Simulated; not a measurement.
# RbGdS2: the cost of one run

Method: DFT PBE, scalar-relativistic, plane waves, PAW.

4 further runs of the same task are left out: 2 that didn't finish, 2 set aside as unsound or not needed. Runs told in other sessions of the task aren't counted.

## (1) The starting structure

The structure is trigonal, space group P3m1 (No. 156). The conventional cell has a = 4.132 Å, b = 4.132 Å, c = 27.991 Å, α = 90.00°, β = 90.00°, γ = 120.00°. Around Rb (site symmetry 3m) lie 3 S at 3.22 Å. S (site symmetry 3m) has 3 Gd at 2.86 Å and 3 Rb at 3.22 Å in its first shell of neighbours. Gd (site symmetry 3m) has 6 S at 2.76 to 2.86 Å in its first shell of neighbours. S (site symmetry 3m) is surrounded by 3 Gd at 2.76 Å and 3 Rb at 3.54 Å. Around Rb (site symmetry 3m) lie 6 S at 3.22 to 3.54 Å. S (site symmetry 3m) has 3 Gd at 2.87 Å and 3 Rb at 3.22 Å in its first shell of neighbours. Gd (site symmetry 3m) has 6 S at 2.70 to 2.87 Å in its first shell of neighbours. S (site symmetry 3m) has 3 Gd at 2.70 Å in its first shell of neighbours.

Coordinates:

```
Rb S Gd
1.0
     4.13174    0.00000    0.00000
    -2.06587    3.57819    0.00000
     0.00000    0.00000   27.99053
Rb S Gd
2 4 2
Cartesian
  0.0000 2.3855 7.5994
  0.0000 0.0000 15.3389
  0.0000 0.0000 9.7630
  0.0000 2.3855 12.7293
  2.0659 1.1927 17.4943
  0.0000 0.0000 20.3615
  2.0659 1.1927 11.3401
  0.0000 2.3855 19.0894
```

Miller indices refer to the conventional cell of the relaxed bulk, R-3m (No. 166): a = 4.132 Å, b = 4.132 Å, c = 23.021 Å, α = 90.00°, β = 90.00°, γ = 120.00°.

As cut, it was a (001) slab, 13.0 Å thick as cut, with 15 Å of vacuum; its outer planes are S (top) and Rb (bottom); it was relaxed in an earlier run.

## (2) Bands of the relaxed slab

The cell repeats along c, and a dipole correction in the vacuum removes the field between the copies.

input.yaml

```yaml
crystal:
  lattice:
    - [4.1317386024, 0.0, 0.0]
    - [-2.0658693012, 3.5781905914, 0.0]
    - [0.0, 0.0, 27.9905317946]
  atoms:
    - { symbol: Rb, position: [0.3333333333, 0.6666666667, 0.2715000351] }
    - { symbol: S, position: [0.0, 0.0, 0.348796754] }
    - { symbol: Gd, position: [0.6666666667, 0.3333333333, 0.4051395521], spin: 7.57 }
    - { symbol: S, position: [0.3333333333, 0.6666666667, 0.4547708245] }
    - { symbol: Rb, position: [0.0, 0.0, 0.5480030995] }
    - { symbol: S, position: [0.6666666667, 0.3333333333, 0.6250089463], spin: -0.12 }
    - { symbol: Gd, position: [0.3333333333, 0.6666666667, 0.6819955339], spin: 7.56 }
    - { symbol: S, position: [0.0, 0.0, 0.7274433239], spin: -0.18 }
basis:
  ecutwfc: 420
kpoints:
  mp_grid: { grid: [9, 9, 1] }
  band_path:
    path:
      - [0.5, 0, 0]
      - [0, 0, 0]
      - [0.3333333333333, 0.3333333333333, 0]
      - [0.5, 0, 0]
    npoints: 12
hamiltonian:
  xc: pbe
scf:
  occupations: { method: gaussian, width: 0.05 }
  lower_state_search: "off"
  n_extra_bands: 32
output:
  forces: true
  eigenvalues: true
  hubbard: { sites: [{ species: Gd, l: f }] }
  populations: true
  fatbands: true
  write_density: true
  write_potential: true
  elf: true
  volumetric_format: npy
magnetization:
  spin_polarized: true
efield:
  axis: 3
  dipole_correction: true
  ramp_width: 0.04
checkpoint:
  read: start.run
  write: ck
  compress: false
  write_wavefunctions: false
  write_every: 100000
```

Started as:

```
$ dft run input.yaml --threads 2 --pin off --max-ram 5632MiB --backend cpu --events-out ev --progress --plain --runs-dir out
```

Q: Estimate wall time and peak memory on 2 threads of AMD EPYC 9R45 (Zen 5), shared host.

About 52 s, with a peak of 1.7 GiB.
